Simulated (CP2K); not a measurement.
**PM6 run of C9H12F3Os− (SMILES C=[CH][Os-]([CH]=C)([CH]=C)([CH]=C)[C](F)(F)F)**

What is the energy change on altering one bond length of C9H12F3Os− at PM6? 

The results are computed with CP2K 2026.2.

2 further runs of the same task are left out: 2 that didn't finish.

## (1) Starting point

The species is C9H12F3Os− (25 atoms), meant as a singlet with charge -1. SMILES: `C=[CH][Os-]([CH]=C)([CH]=C)([CH]=C)[C](F)(F)F`. The shape comes from GFN2-xTB, which is rough for such elements, and wasn't checked as a minimum. This is one conformer, not always the lowest.

Some bond lengths: Os1–C2 2.092 Å, C2–C3 1.329 Å, Os1–C7 2.099 Å, C7–F8 1.392 Å, C7–F9 1.391 Å, C7–F10 1.390 Å, Os1–C11 2.001 Å, C11–C12 1.323 Å, Os1–C16 2.001 Å, C16–C17 1.323 Å, Os1–C21 2.006 Å, C21–C22 1.324 Å, C2–H4 1.101 Å, C3–H5 1.082 Å, C3–H6 1.089 Å, C11–H13 1.106 Å. Some angles: Os1–C2–C3 129.2°, C2–Os1–C7 178.9°, C2–Os1–C11 85.6°, C2–Os1–C16 81.7°, C2–Os1–C21 87.1°, C7–Os1–C11 95.4°, C7–Os1–C16 97.4°, C7–Os1–C21 92.7°, C11–Os1–C16 120.5°, C11–Os1–C21 117.6°.

## (2) The energy at PM6

The input, qs.inp:

```
&GLOBAL
    PROJECT_NAME qs
    RUN_TYPE ENERGY
    PRINT_LEVEL MEDIUM
&END GLOBAL

&FORCE_EVAL
    METHOD QS
    &DFT
        CHARGE -1
        MULTIPLICITY 1
        &QS
            METHOD PM6
            EPS_DEFAULT 1.0E-10
            &SE
                &COULOMB
                    CUTOFF [angstrom] 50
                    RC_RANGE [angstrom] 0
                &END COULOMB
                &EXCHANGE
                    CUTOFF [angstrom] 50
                    RC_RANGE [angstrom] 0
                &END EXCHANGE
            &END SE
        &END QS
        ! isolated system
        &POISSON
            PERIODIC NONE
            POISSON_SOLVER ANALYTIC
        &END POISSON
        ! SCF settings
        &SCF
            SCF_GUESS ATOMIC
            EPS_SCF 1.0E-07
            MAX_SCF 30
            &OT ON
                MINIMIZER DIIS
                PRECONDITIONER FULL_SINGLE_INVERSE
            &END OT
            &OUTER_SCF
                EPS_SCF 1.0E-07
                MAX_SCF 8
            &END OUTER_SCF
        &END SCF
        ! extra output
        &PRINT
            &MOMENTS
                PERIODIC F
                REFERENCE COM
                MAX_MOMENT 1
            &END MOMENTS
            &MO_CUBES
                NLUMO 5
                NHOMO -1
                WRITE_CUBE F
            &END MO_CUBES
            &HIRSHFELD OFF
            &END HIRSHFELD
        &END PRINT
    &END DFT
    ! structure
    &SUBSYS
        &CELL
            ABC [angstrom] 14.3 14.9 13.9
            PERIODIC NONE
        &END CELL
        &COORD
            Os     7.279240     7.110975     6.984355
            C      8.331740     7.216785     5.179265
            C      9.624060     7.448045     4.972525
            H      7.768690     7.048315     4.248715
            H     10.322930     7.623875     5.779155
            H     10.076590     7.474495     3.981835
            C      6.215790     6.967295     8.788775
            F      7.025380     6.889915     9.918165
            F      5.422540     5.831275     8.913875
            F      5.332490     7.985925     9.125185
            C      8.251830     8.790955     7.471705
            C      7.970590    10.058505     7.217295
            H      9.078620     8.552435     8.165965
            H      7.186060    10.339895     6.527475
            H      8.507910    10.887995     7.664875
            C      8.200100     5.337365     7.084085
            C      9.383170     5.031615     7.592105
            H      7.505440     4.524445     6.804245
            H     10.105670     5.794945     7.849355
            H      9.711600     4.012005     7.764695
            C      5.602060     7.291205     5.898695
            C      4.948650     6.369015     5.208615
            H      5.152240     8.293615     6.014825
            H      5.357030     5.378195     5.053965
            H      3.977070     6.539795     4.756595
        &END COORD
    &END SUBSYS
&END FORCE_EVAL
```

Run with:

```
$ OMP_NUM_THREADS=1 cp2k.psmp -i qs.inp -o qs.out
```

The program printed:

```text
CP2K| version string:                                       CP2K version 2026.2
[...]
 GLOBAL| Method name                                                        CP2K
[...]
 GLOBAL| Run type                                                         ENERGY
[...]
                             - Atoms:                                         25
[...]
                             - Spherical basis functions:                     69
[...]
 Number of electrons:                                                         78
[...]
     1 OT DIIS     0.80E-01    0.0     0.19057671       -90.8665207860 -9.09E+01
[...]
     5 OT DIIS     0.80E-01    0.0     0.00000008      -107.6508835195 -2.00E-11
  *** SCF run converged in     5 steps ***
  Core-core repulsion energy [eV]:                          11657.25357807503497
  Core Hamiltonian energy [eV]:                             -4860.27915187454073
  Two-electron integral energy [eV]:                       -19452.60788029141622
  Electronic energy [eV]:                                  -14586.58309202024975
  Total energy [eV]:                                        -2929.32951394521388
  Atomic reference energy [eV]:                              2925.50965024406605
  Heat of formation [kcal/mol]:                               -88.08815657086173
[...]
 SE_DIPOLE| Moment [Debye]         -0.77930947      -0.02641167       2.69179383
 SE_DIPOLE| Derivative [a.u.]       0.00000000       0.00000000       0.00000000
 *** WARNING in qs_scf_post_se.F:140 :: Printing of MO cube files not ***
 *** implemented for Semi-Empirical method.                           ***
 ENERGY| Total FORCE_EVAL ( QS ) energy [hartree]           -107.650883519451099
[...]
```

Run time: 2.1 s. Hardware: 1 thread of Arm Neoverse V1, shared host.

## (3) The distorted shape, same level

The input, calc.inp:

```
&GLOBAL
    PROJECT_NAME calc
    RUN_TYPE ENERGY
    PRINT_LEVEL MEDIUM
&END

&FORCE_EVAL
    METHOD Quickstep
    &DFT
        CHARGE -1
        &QS
            METHOD PM6
            EPS_DEFAULT 1.0E-10
            &SE
                &COULOMB
                    CUTOFF [angstrom] 50
                    RC_RANGE [angstrom] 0
                &END
                &EXCHANGE
                    CUTOFF [angstrom] 50
                    RC_RANGE [angstrom] 0
                &END
            &END
        &END
        &POISSON
            PERIODIC NONE
            POISSON_SOLVER ANALYTIC
        &END
        ! SCF settings
        &SCF
            SCF_GUESS ATOMIC
            EPS_SCF 1.0E-07
            MAX_SCF 40
            &OT
                MINIMIZER CG
                PRECONDITIONER FULL_SINGLE_INVERSE
                LINESEARCH 3PNT
            &END
            &OUTER_SCF
                EPS_SCF 1.0E-07
                MAX_SCF 10
            &END
        &END
        &PRINT
            &MOMENTS
                PERIODIC F
                REFERENCE COM
                MAX_MOMENT 1
            &END
            &MO_CUBES
                NLUMO 5
                NHOMO -1
                WRITE_CUBE F
            &END
            &HIRSHFELD OFF
            &END
        &END
    &END
    &SUBSYS
        ! vacuum box
        &CELL
            ABC 14.3 14.9 13.9
            PERIODIC NONE
        &END
        &COORD
            Os     7.279240     7.110975     6.984355
            C      8.331740     7.216785     5.179265
            C      9.624060     7.448045     4.972525
            H      7.768690     7.048315     4.248715
            H     10.322930     7.623875     5.779155
            H     10.076590     7.474495     3.981835
            C      6.215790     6.967295     8.788775
            F      7.025380     6.889915     9.918165
            F      5.422540     5.831275     8.913875
            F      5.332490     7.985925     9.125185
            C      8.251830     8.790955     7.471705
            C      7.970590    10.058505     7.217295
            H      9.078620     8.552435     8.165965
            H      7.186060    10.339895     6.527475
            H      8.507910    10.887995     7.664875
            C      8.200100     5.337365     7.084085
            C      9.383170     5.031615     7.592105
            H      7.505440     4.524445     6.804245
            H     10.105670     5.794945     7.849355
            H      9.711600     4.012005     7.764695
            C      5.602060     7.291205     5.898695
            C      4.948650     6.369015     5.208615
            H      5.152240     8.293615     6.014825
            H      5.438692     5.180065     5.023040
            H      3.977070     6.539795     4.756595
        &END
    &END
&END
```

Run with:

```
$ OMP_NUM_THREADS=1 cp2k.psmp calc.inp > calc.out
```

The program printed:

```text
CP2K| version string:                                       CP2K version 2026.2
[...]
 GLOBAL| Method name                                                        CP2K
[...]
 GLOBAL| Run type                                                         ENERGY
[...]
                             - Atoms:                                         25
[...]
                             - Spherical basis functions:                     69
[...]
 Number of electrons:                                                         78
[...]
     1 OT CG       0.64E-01    0.0     0.18968525       -90.9470756116 -9.09E+01
[...]
    19 OT CG       0.14E+00    0.0     0.00000010      -107.6313162349 -7.62E-12
  *** SCF run converged in    19 steps ***
  Core-core repulsion energy [eV]:                          11646.30248274428959
  Core Hamiltonian energy [eV]:                             -4858.14599000888575
  Two-electron integral energy [eV]:                       -19433.90710757741908
  Electronic energy [eV]:                                  -14575.09954379759620
  Total energy [eV]:                                        -2928.79706105330570
  Atomic reference energy [eV]:                              2925.50965024406605
  Heat of formation [kcal/mol]:                               -75.80950021595004
[...]
 SE_DIPOLE| Moment [Debye]         -0.73388154       0.15777760       2.81579019
 SE_DIPOLE| Derivative [a.u.]       0.00000000       0.00000000       0.00000000
 *** WARNING in qs_scf_post_se.F:140 :: Printing of MO cube files not ***
 *** implemented for Semi-Empirical method.                           ***
 ENERGY| Total FORCE_EVAL ( QS ) energy [hartree]           -107.631316234864812
[...]
```

Wall time 2 s (1 thread of Arm Neoverse V1, shared host).

## (4) Summary of results

Level: PM6.

```
                                                           quantity           value
                                          first shape: total energy   -107.65088 Eh
                                     first shape: heat of formation  -88.1 kcal/mol
                                      distorted shape: total energy   -107.63132 Eh
                                 distorted shape: heat of formation  -75.8 kcal/mol
energy change with the C22–H24 bond stretched from 1.083 to 1.299 Å        0.532 eV
```

**Reading.** With the C22–H24 bond stretched from 1.083 to 1.299 Å the energy rises by 0.53 eV (12.3 kcal/mol). The first shape isn't relaxed at this level, so the change isn't measured from a minimum.
